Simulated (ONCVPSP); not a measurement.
# Changing the settings of an ONCV potential for Ac

One potential is built and tested. Then one design choice at a time is changed, to learn what it costs or gains.

Program: ONCVPSP 4.0.1. Reference atom: PBE, scalar-relativistic, spherical and spin-unpolarised. All values are calculated.

1 further run of the same task is left out (it didn't finish).

## 1. The design

The settings as typed:

| Property | Result |
| --- | --- |
| element | actinium (Ac, Z = 89) |
| type | optimised norm-conserving Vanderbilt (ONCV) |
| frozen core | [Xe] 4f14 5d10 |
| valence charge | 11 |
| reference configuration | 6s2 6p6 6d1 7s2 |
| partial waves | 6s+7s: rc 2.60 bohr, ncon 4, nbas 9, qcut 3.7 1/bohr, 2 projectors; 6p: rc 2.65 bohr, ncon 5, nbas 8, qcut 6 1/bohr, 3 projectors, debl 3.6 Ha; 6d: rc 2.90 bohr, ncon 4, nbas 8, qcut 2.8 1/bohr, 2 projectors, debl 1.1 Ha; f scattering state at 0.11 Ha: rc 2.60 bohr, ncon 4, nbas 9, qcut 4.7 1/bohr, 2 projectors, debl 3.9 Ha |
| local potential | polynomial inside 2.05 bohr (lpopt 5, dvloc0 1 Ha) |
| core correction | Teter function, fcfact 3, rcfact 1.55 |

An earlier all-electron run gives the scale for the radii.

All-electron outer shells of the reference configuration (PBE, scalar-relativistic, ld1.x):

```csv
shell,level (eV),outermost node (bohr),outermost maximum (bohr)
5d,-80.13,0.45,0.86
6s,-40.59,0.84,1.45
6p,-20.12,0.95,1.75
7s,-3.94,1.90,3.76
6d,-2.25,1.17,2.65
7p,-1.18,2.40,5.20
```

## 2. Generation of the first potential

Ac.dat reads:

```
# ATOM AND REFERENCE CONFIGURATION
# atsym  z   nc   nv     iexc    psfile
  Ac 89.00   13    4        4      upf
#
#   n    l    f
    1    0    2.00
    2    0    2.00
    2    1    6.00
    3    0    2.00
    3    1    6.00
    3    2   10.00
    4    0    2.00
    4    1    6.00
    4    2   10.00
    4    3   14.00
    5    0    2.00
    5    1    6.00
    5    2   10.00
    6    0    2.00
    6    1    6.00
    6    2    1.00
    7    0    2.00
#
# PSEUDOPOTENTIAL AND OPTIMIZATION
# lmax
    3
#
#   l,   rc,      ep,       ncon, nbas, qcut
    0    2.60    0.00    4    9    3.70
    1    2.65    0.00    5    8    6.00
    2    2.90    0.00    4    8    2.80
    3    2.60    0.11    4    9    4.70
#
# LOCAL POTENTIAL
# lloc, lpopt,  rc(5),   dvloc0
    4    5    2.05    1.00
#
# VANDERBILT-KLEINMAN-BYLANDER PROJECTORs
# l, nproj, debl
    0    2    2.40
    1    3    3.60
    2    2    1.10
    3    2    3.90
#
# MODEL CORE CHARGE
# icmod, fcfact, rcfact
    3    3.00    1.55
#
# LOG DERIVATIVE ANALYSIS
# epsh1, epsh2, depsh
   -3.00    5.00    0.02
#
# OUTPUT GRID
# rlmax, drl
    6.00    0.01
#
# TEST CONFIGURATIONS
# ncnf
    4
# nvcnf
#   n    l    f
    4
    6    0    2.00
    6    1    6.00
    6    2    1.00
    7    0    1.00
#
    4
    6    0    2.00
    6    1    6.00
    6    2    1.00
    7    0    0.00
#
    4
    6    0    2.00
    6    1    6.00
    6    2    0.00
    7    0    0.00
#
    5
    6    0    2.00
    6    1    6.00
    6    2    1.00
    7    0    1.00
    7    1    1.00
#
```

Command:

```bash
$ oncvpsp.x < Ac.dat > Ac.out
```

What the program wrote to Ac.out (without the consistency checks and plot data):

```text
ONCVPSP  (Optimized Norm-Conservinng Vanderbilt PSeudopotential)
scalar-relativistic version 4.0.1

#   n    l    f        energy (Ha)
    1    0    2.00    -3.9367596E+03
    2    0    2.00    -7.2674669E+02
    2    1    6.00    -6.0996297E+02
    3    0    2.00    -1.8122699E+02
    3    1    6.00    -1.4853843E+02
    3    2   10.00    -1.1881101E+02
    4    0    2.00    -4.5031285E+01
    4    1    6.00    -3.4345182E+01
    4    2   10.00    -2.3124342E+01
    4    3   14.00    -1.1052745E+01
    5    0    2.00    -9.6571554E+00
    5    1    6.00    -6.4360339E+00
    5    2   10.00    -2.9446859E+00
    6    0    2.00    -1.4915869E+00
    6    1    6.00    -7.3944880E-01
    6    2    1.00    -8.2770368E-02
    7    0    2.00    -1.4497874E-01

Reference configufation results
  iterations    26
  all-electron total energy (Ha)   -2.57038766D+04

Begin loop to  construct optimized pseudo wave functions
and semi-local pseudopoentials for all angular momenta

Calculating optimized projector #   1

 for l=   0

    Fraction of norm inside rc  0.960055
    Optimizing pswf for qcut=   3.70 a_B^-1,  ecut=   6.84 Ha
    Residual kinetic energy error=  1.42D-04 Ha

    Energy error per electron        Cutoff
         Ha          eV             Ha
         0.01000     0.27211        2.15
         0.00100     0.02721        5.32
         0.00010     0.00272        8.43
         0.00001     0.00027       33.84

Calculating optimized projector #   2

 for l=   0

    Fraction of norm inside rc  0.084644
    Optimizing pswf for qcut=   3.70 a_B^-1,  ecut=   6.84 Ha
    Residual kinetic energy error=  1.89D-04 Ha

    Energy error per electron        Cutoff
         Ha          eV             Ha
         0.01000     0.27211        1.80
         0.00100     0.02721        5.34
         0.00010     0.00272        7.93
         0.00001     0.00027       34.88

   Wellstate for l =  1  n =  9
     eigenvalue =   2.8606
     asymptotic potential =   3.3606
     half-point radius =  4.5310

   Wellstate for l =  1  n = 11
     eigenvalue =   6.4606
     asymptotic potential =   6.9606
     half-point radius =  4.5881

Calculating optimized projector #   1

 for l=   1

    Fraction of norm inside rc  0.852589
    Optimizing pswf for qcut=   6.00 a_B^-1,  ecut=  18.01 Ha
    Residual kinetic energy error=  8.02D-07 Ha

    Energy error per electron        Cutoff
         Ha          eV             Ha
         0.01000     0.27211        8.68
         0.00100     0.02721       11.90
         0.00010     0.00272       14.22
         0.00001     0.00027       16.14

Calculating optimized projector #   2

 for l=   1

    Fraction of norm inside rc  0.172224
    Optimizing pswf for qcut=   6.00 a_B^-1,  ecut=  18.01 Ha
    Residual kinetic energy error=  5.00D-06 Ha

    Energy error per electron        Cutoff
         Ha          eV             Ha
         0.01000     0.27211       10.65
         0.00100     0.02721       13.85
         0.00010     0.00272       15.95
         0.00001     0.00027       17.52

Calculating optimized projector #   3

 for l=   1

    Fraction of norm inside rc  0.108714
    Optimizing pswf for qcut=   6.00 a_B^-1,  ecut=  18.01 Ha
    Residual kinetic energy error=  4.84D-04 Ha

    Energy error per electron        Cutoff
         Ha          eV             Ha
         0.01000     0.27211       13.37
         0.00100     0.02721       16.69
         0.00010     0.00272       26.62
         0.00001     0.00027       43.30

   Wellstate for l =  2  n =  8
     eigenvalue =   1.0172
     asymptotic potential =   1.5172
     half-point radius =  6.4000

Calculating optimized projector #   1

 for l=   2

    Fraction of norm inside rc  0.389283
    Optimizing pswf for qcut=   2.80 a_B^-1,  ecut=   3.92 Ha
    Residual kinetic energy error=  5.82D-04 Ha

    Energy error per electron        Cutoff
         Ha          eV             Ha
         0.01000     0.27211        2.58
         0.00100     0.02721        3.69
         0.00010     0.00272        6.08
         0.00001     0.00027       13.97

Calculating optimized projector #   2

 for l=   2

    Fraction of norm inside rc  0.140087
    Optimizing pswf for qcut=   2.80 a_B^-1,  ecut=   3.92 Ha
    Residual kinetic energy error=  3.15D-03 Ha

    Energy error per electron        Cutoff
         Ha          eV             Ha
         0.01000     0.27211        3.38
         0.00100     0.02721        4.49
         0.00010     0.00272        8.20
         0.00001     0.00027       18.53

WARNING wellstate: localized bound state found for n= 5 l= 3
WARNING this state with energy  0.00110515
WARNING will be used for the first projector

   Wellstate for l =  3  n =  9
     eigenvalue =   3.9011
     asymptotic potential =   4.4011
     half-point radius =  4.8911

Calculating optimized projector #   1

 for l=   3

    Fraction of norm inside rc  0.735353
    Optimizing pswf for qcut=   4.70 a_B^-1,  ecut=  11.02 Ha
    Residual kinetic energy error=  6.14D-03 Ha

    Energy error per electron        Cutoff
         Ha          eV             Ha
         0.01000     0.27211       10.69
         0.00100     0.02721       37.38
         0.00010     0.00272       74.74

Calculating optimized projector #   2

 for l=   3

    Fraction of norm inside rc  0.139832
    Optimizing pswf for qcut=   4.70 a_B^-1,  ecut=  11.02 Ha
    Residual kinetic energy error=  2.38D-01 Ha

    Energy error per electron        Cutoff
         Ha          eV             Ha
         0.01000     0.27211       53.83
         0.00100     0.02721       65.03
         0.00010     0.00272       82.16
         0.00001     0.00027      121.47

Construct Vanderbilt / Kleinmman-Bylander projectors

B matrix Hermiticity error, ll=   0
   1   2    1.1143E-04

  Orthonormal projector coefficients  3.6256E+00  6.8228E-01

B matrix Hermiticity error, ll=   1
   1   2    2.9981E-04
   1   3    5.0849E-04
   2   3   -2.3825E-04

  Orthonormal projector coefficients  7.2339E+00  1.1914E+00  1.5953E-01

B matrix Hermiticity error, ll=   2
   1   2   -5.3445E-05

  Orthonormal projector coefficients  1.8468E+00  2.7400E-01

B matrix Hermiticity error, ll=   3
   1   2   -2.4997E-04

  Orthonormal projector coefficients -5.8587E+00 -1.9455E+00

Model core correction analysis
  based on d2Exc/dn_idn_j

d2excae - all-electron derivatives

   -2.400553D-02   -1.917615D-02   -4.798651D-03   -1.555700D-03
   -1.917606D-02   -2.098696D-02   -9.596428D-03   -3.182762D-03
   -4.798462D-03   -9.596299D-03   -1.637827D-02   -1.598798D-02
   -1.555406D-03   -3.181890D-03   -1.598486D-02   -2.197228D-02

d2excps - pseudofunction derivatives with no core correction

   -4.173674D-02   -2.238366D-02   -5.606253D-03   -3.614460D-03
   -2.238309D-02   -2.379328D-02   -1.012975D-02   -3.480632D-03
   -5.606061D-03   -1.012961D-02   -1.641558D-02   -1.608703D-02
   -3.616801D-03   -3.479768D-03   -1.608392D-02   -2.221003D-02

rms 2nd derivative error    4.700137E-03

rmatch, rhocmatch    1.4066    2.4344

Teter function model core charge with specified parameters

d2excps - pseudofunction derivatives with core correction

   -2.302384D-02   -1.608559D-02   -4.676735D-03   -1.967819D-03
   -1.608546D-02   -1.902303D-02   -9.196513D-03   -3.193058D-03
   -4.676563D-03   -9.196431D-03   -1.595613D-02   -1.590155D-02
   -1.967593D-03   -3.192302D-03   -1.589834D-02   -2.187467D-02

rms 2nd derivative error    1.245398E-03

Pseudoatom total energy  -30.050247

Diagnostic tests using Vanderbilt-Kleinman-Bylander pseudopotentials
  1 or more projectors used as specified by nproj input data

   l    rcore       rmatch      e in        delta e   norm test  slope test

   0   2.6048094   2.6838970  -1.4915869   0.0000008   1.0001133   1.0001072
   0   2.6048094   2.6838970  -0.1449787   0.0000010   1.0000240   1.0000200

   1   2.6519778   2.7324976  -0.7394488  -0.0000007   1.0000542   1.0000586
   1   2.6519778   2.7324976   2.8605512   0.0000150   1.0002103   1.0002103
   1   2.6519778   2.7324976   6.4605512   0.0001963   1.0003033   1.0003033

   2   2.9009457   2.9890247  -0.0827704   0.0000004   1.0000245   1.0000276
   2   2.9009457   2.9890247   1.0172296   0.0000035   1.0001727   1.0001727

   3   2.6048094   2.6838970   0.0011051   0.0000001   1.0000353   1.0000353
   3   2.6048094   2.6838970   3.9011051   0.0000356   1.0001018   1.0001018

 Testing for bound ghosts
   n   l    E NL Schr. Eq   E Basis Diag.   E Cutoff

   1   0       -1.491586       -1.491586     51.78
   2   0       -0.144978       -0.132628     51.78

   2   1       -0.739449       -0.739446     56.34

   3   2       -0.082770       -0.079726     40.82

 Testing for highly-localized positive-energy ghosts
       l    <radius>/rc     E Basis Diag.   E Cutoff

       0        0.792702        2.308652     51.78  WARNING - GHOST(+)

Test configuration 0

   n   l     f        eae           eps        diff
   1   0  2.0000-3936.75964276
   2   0  2.0000 -726.74668647
   2   1  6.0000 -609.96296862
   3   0  2.0000 -181.22699204
   3   1  6.0000 -148.53842503
   3   2 10.0000 -118.81100840
   4   0  2.0000  -45.03128508
   4   1  6.0000  -34.34518221
   4   2 10.0000  -23.12434158
   4   3 14.0000  -11.05274549
   5   0  2.0000   -9.65715540
   5   1  6.0000   -6.43603385
   5   2 10.0000   -2.94468589
   6   0  2.0000   -1.49158693   -1.49158616    7.68D-07
   6   1  6.0000   -0.73944880   -0.73944947   -6.64D-07
   6   2  1.0000   -0.08277037   -0.08276992    4.47D-07
   7   0  2.0000   -0.14497874   -0.14497773    1.01D-06

    Total energies and differences
      AE_ref= -2.57038766D+04  AE_tst= -2.57038766D+04  dif=  0.00D+00
      PS_ref= -3.00502470D+01  PS_tst= -3.00502470D+01  dif= -8.53D-14
      PSP excitation error=  8.53D-14

Test configuration 1

   n   l     f        eae           eps        diff
   1   0  2.0000-3936.97444227
   2   0  2.0000 -726.96091656
   2   1  6.0000 -610.17719622
   3   0  2.0000 -181.44124361
   3   1  6.0000 -148.75267554
   3   2 10.0000 -119.02522792
   4   0  2.0000  -45.24551349
   4   1  6.0000  -34.55939204
   4   2 10.0000  -23.33852785
   4   3 14.0000  -11.26693063
   5   0  2.0000   -9.87109469
   5   1  6.0000   -6.64983989
   5   2 10.0000   -3.15813610
   6   0  2.0000   -1.70407783   -1.70554715   -1.47D-03
   6   1  6.0000   -0.95085297   -0.95076899    8.40D-05
   6   2  1.0000   -0.27369279   -0.27357725    1.16D-04
   7   0  1.0000   -0.31870128   -0.31900273   -3.01D-04

    Total energies and differences
      AE_ref= -2.57038766D+04  AE_tst= -2.57036466D+04  dif=  2.30D-01
      PS_ref= -3.00502470D+01  PS_tst= -2.98200313D+01  dif=  2.30D-01
      PSP excitation error= -1.81D-04

Test configuration 2

   n   l     f        eae           eps        diff
   1   0  2.0000-3937.22573634
   2   0  2.0000 -727.21147405
   2   1  6.0000 -610.42774363
   3   0  2.0000 -181.69177052
   3   1  6.0000 -149.00319744
   3   2 10.0000 -119.27572272
   4   0  2.0000  -45.49592035
   4   1  6.0000  -34.80975974
   4   2 10.0000  -23.58885545
   4   3 14.0000  -11.51725124
   5   0  2.0000  -10.12084807
   5   1  6.0000   -6.89931924
   5   2 10.0000   -3.40697541
   6   0  2.0000   -1.95050922   -1.95466386   -4.15D-03
   6   1  6.0000   -1.19388860   -1.19412339   -2.35D-04
   6   2  1.0000   -0.49092224   -0.49105634   -1.34D-04

    Total energies and differences
      AE_ref= -2.57038766D+04  AE_tst= -2.57032332D+04  dif=  6.43D-01
      PS_ref= -3.00502470D+01  PS_tst= -2.94057775D+01  dif=  6.44D-01
      PSP excitation error= -1.01D-03

Test configuration 3

psatom: WARNING lschvkbb convergence error n,l,iter=   3   2   4
ea(ii),et,emin,emax -8.948033E-02 -9.842836E-02 -9.842836E-02 -9.842836E-02
run_config: WARNING for fully non-local PS atom, stg. 1
 WARNING no output for configuration 4

Test configuration 4

   n   l     f        eae           eps        diff
   1   0  2.0000-3936.80871417
   2   0  2.0000 -726.79556373
   2   1  6.0000 -610.01181777
   3   0  2.0000 -181.27598021
   3   1  6.0000 -148.58740945
   3   2 10.0000 -118.85997863
   4   0  2.0000  -45.08030013
   4   1  6.0000  -34.39418522
   4   2 10.0000  -23.17333246
   4   3 14.0000  -11.10174020
   5   0  2.0000   -9.70603861
   5   1  6.0000   -6.48481412
   5   2 10.0000   -2.99324279
   6   0  2.0000   -1.53988530   -1.54117697   -1.29D-03
   6   1  6.0000   -0.78653434   -0.78639084    1.44D-04
   6   2  1.0000   -0.11735824   -0.11727654    8.17D-05
   7   0  1.0000   -0.17236110   -0.17259603   -2.35D-04
   7   1  1.0000   -0.06515211   -0.06513634    1.58D-05

    Total energies and differences
      AE_ref= -2.57038766D+04  AE_tst= -2.57037723D+04  dif=  1.04D-01
      PS_ref= -3.00502470D+01  PS_tst= -2.99457523D+01  dif=  1.04D-01
      PSP excitation error= -1.20D-04
```

Wall time 6.7 s (1 thread of Intel Xeon Platinum 8488C, shared host).

The projector energies used in the f channel were 0.001, 3.901 Ha; the program set a typed value aside.

All-electron and pseudo partial waves u(r) = r·R(r), from the program's wave files:

| r (bohr) | 6s AE | 6s PS | 6d AE | 6d PS |
| --- | --- | --- | --- | --- |
| 0.145 | -0.1615 | 0.1213 | -0.0381 | 0.0005 |
| 0.290 | 0.3324 | 0.2415 | 0.1567 | 0.0038 |
| 0.435 | -0.2440 | 0.3586 | 0.0066 | 0.0127 |
| 0.580 | -0.5292 | 0.4695 | -0.1783 | 0.0292 |
| 0.725 | -0.3129 | 0.5708 | -0.2522 | 0.0549 |
| 0.870 | 0.1038 | 0.6594 | -0.2212 | 0.0900 |
| 1.015 | 0.4930 | 0.7322 | -0.1278 | 0.1336 |
| 1.160 | 0.7648 | 0.7857 | -0.0091 | 0.1841 |
| 1.305 | 0.9113 | 0.8166 | 0.1117 | 0.2396 |
| 1.450 | 0.9570 | 0.8229 | 0.2223 | 0.2977 |
| 1.595 | 0.9325 | 0.8056 | 0.3172 | 0.3558 |
| 1.740 | 0.8649 | 0.7676 | 0.3947 | 0.4109 |
| 1.885 | 0.7747 | 0.7128 | 0.4553 | 0.4601 |
| 2.030 | 0.6763 | 0.6447 | 0.5005 | 0.5009 |
| 2.175 | 0.5789 | 0.5672 | 0.5325 | 0.5318 |
| 2.320 | 0.4882 | 0.4856 | 0.5533 | 0.5528 |
| 2.465 | 0.4068 | 0.4066 | 0.5652 | 0.5649 |
| 2.610 | 0.3359 | 0.3358 | 0.5697 | 0.5697 |
| 2.755 | 0.2752 | 0.2751 | 0.5687 | 0.5687 |
| 2.900 | 0.2241 | 0.2240 | 0.5632 | 0.5632 |
| 3.045 | 0.1815 | 0.1815 | 0.5544 | 0.5544 |
| 3.190 | 0.1465 | 0.1465 | 0.5431 | 0.5431 |
| 3.335 | 0.1178 | 0.1178 | 0.5299 | 0.5299 |
| 3.480 | 0.0945 | 0.0945 | 0.5153 | 0.5153 |
| 3.625 | 0.0756 | 0.0756 | 0.4998 | 0.4998 |
| 3.770 | 0.0603 | 0.0603 | 0.4835 | 0.4835 |

Densities times 4π (e/bohr³); a dash where the program caps the true core:

| r (bohr) | pseudo valence | true core | model core |
| --- | --- | --- | --- |
| 0.145 | 1.574 | – | 7.202 |
| 0.435 | 1.569 | – | 6.437 |
| 0.725 | 1.704 | – | 5.129 |
| 1.015 | 2.122 | – | 3.625 |
| 1.305 | 2.42 | 4.222 | 2.252 |
| 1.595 | 2.152 | 0.8704 | 1.213 |
| 1.885 | 1.503 | 0.1766 | 0.5542 |
| 2.175 | 0.8963 | 0.03595 | 0.207 |
| 2.465 | 0.5051 | 0.007365 | 0.05916 |
| 2.755 | 0.2928 | 0.001521 | 0.01115 |
| 3.045 | 0.1819 | 0.000317 | 0.0008317 |
| 3.335 | 0.1219 | 6.674e-05 | 2.174e-05 |
| 3.625 | 0.08669 | 1.42e-05 | 0.0001545 |

## 3. Transferability, from the output's test configurations

1 test gave no usable energy difference (6s2 6p6 6d0 7s0).

Energies count from the reference configuration 6s2 6p6 6d1 7s2; the error is all-electron less pseudo.

| valence configuration | charge | ΔE all-electron (eV) | error AE − PS (meV) |
| --- | --- | --- | --- |
| 6s2 6p6 6d1 7s1 | +1 | 6.260 | -4.9 |
| 6s2 6p6 6d1 7s0 | +2 | 17.509 | -27 |
| 6s2 6p6 6d1 7s1 7p1 | 0 | 2.840 | -3.3 |

## 4. Scattering by logarithmic derivatives

Taken from the files of the generation run. The phase is arctan(r·R′/R) of the radial function R, unwrapped, with energies in Ha. A pole is an energy at which the radial function vanishes at the test radius. The pseudo phase is shifted by a multiple of π to meet the all-electron one at the reference energy. Levels narrower than the energy grid can be missing from the poles. 

| channel | radius (bohr) | reference (Ha) | poles AE | poles PS | window around the reference with phases within 0.05 rad (Ha) | largest difference near zero (rad) |
| --- | --- | --- | --- | --- | --- | --- |
| s | 2.64 | -0.14 | -1.33, 2.63 | -1.33, 2.04, 3.36 | below 2.0 | 0.004 |
| p | 2.68 | -0.74 | -0.37, 3.57 | -0.37, 3.57 | the whole range | 0.000 |
| d | 2.94 | -0.08 | -2.94, 0.64, 4.02 | 0.64, 3.64 | -2.9 to 1.9 | 0.000 |
| f | 2.64 | 0.00 | 0.22, 2.98 | 0.23, 3.09 | below 0.5 | 0.032 |

Phases (rad) along the scan:

| E (Ha) | f AE | f PS | d AE | d PS |
| --- | --- | --- | --- | --- |
| -2.98 | 1.392 | 1.391 | 1.387 | -1.741 |
| -2.54 | 1.375 | 1.375 | -1.758 | -1.760 |
| -2.10 | 1.352 | 1.353 | -1.785 | -1.786 |
| -1.66 | 1.320 | 1.322 | -1.825 | -1.825 |
| -1.22 | 1.268 | 1.272 | -1.896 | -1.896 |
| -0.78 | 1.162 | 1.173 | -2.067 | -2.067 |
| -0.34 | 0.740 | 0.772 | -2.920 | -2.921 |
| 0.10 | -1.400 | -1.395 | -4.393 | -4.393 |
| 0.54 | -1.841 | -1.782 | -4.678 | -4.678 |
| 0.98 | -2.460 | -2.105 | -4.818 | -4.818 |
| 1.42 | -4.019 | -3.228 | -5.002 | -5.002 |
| 1.86 | -4.458 | -4.278 | -5.788 | -5.827 |
| 2.30 | -4.600 | -4.536 | -7.400 | -7.433 |
| 2.74 | -4.678 | -4.649 | -7.669 | -7.690 |
| 3.18 | -4.738 | -4.726 | -7.763 | -7.786 |
| 3.62 | -4.801 | -4.798 | -7.816 | -7.852 |
| 4.06 | -4.892 | -4.891 | -7.857 | -7.927 |
| 4.50 | -5.120 | -5.065 | -7.896 | -8.153 |
| 4.94 | -6.498 | -5.631 | -7.943 | -10.616 |

## 5. Convergence and ghost test

From the same output: the cutoffs (Ha) at which the residual kinetic energy of the hardest occupied pseudo-wave falls to 1 and 0.1 mHa per electron are 12 Ha and 14 Ha.

The program's own ghost test: no bound ghost flagged; GHOST(+) flagged for s at 62.8 eV.

Cutoff (Ha) at which the first wave of each channel reaches a given error (Ha per electron):

| error | s | p | d | f |
| --- | --- | --- | --- | --- |
| 1.0e-02 | 2.2 | 8.7 | 2.6 | 10.7 |
| 3.2e-03 | 4.5 | 10.5 | 3.2 | 15.4 |
| 1.0e-03 | 5.3 | 11.9 | 3.7 | 37.4 |
| 3.2e-04 | 6.3 | 13.1 | 4.2 | 50.0 |
| 1.0e-04 | 8.4 | 14.2 | 6.1 | 74.7 |

(Part 1 of 3 ends here.)
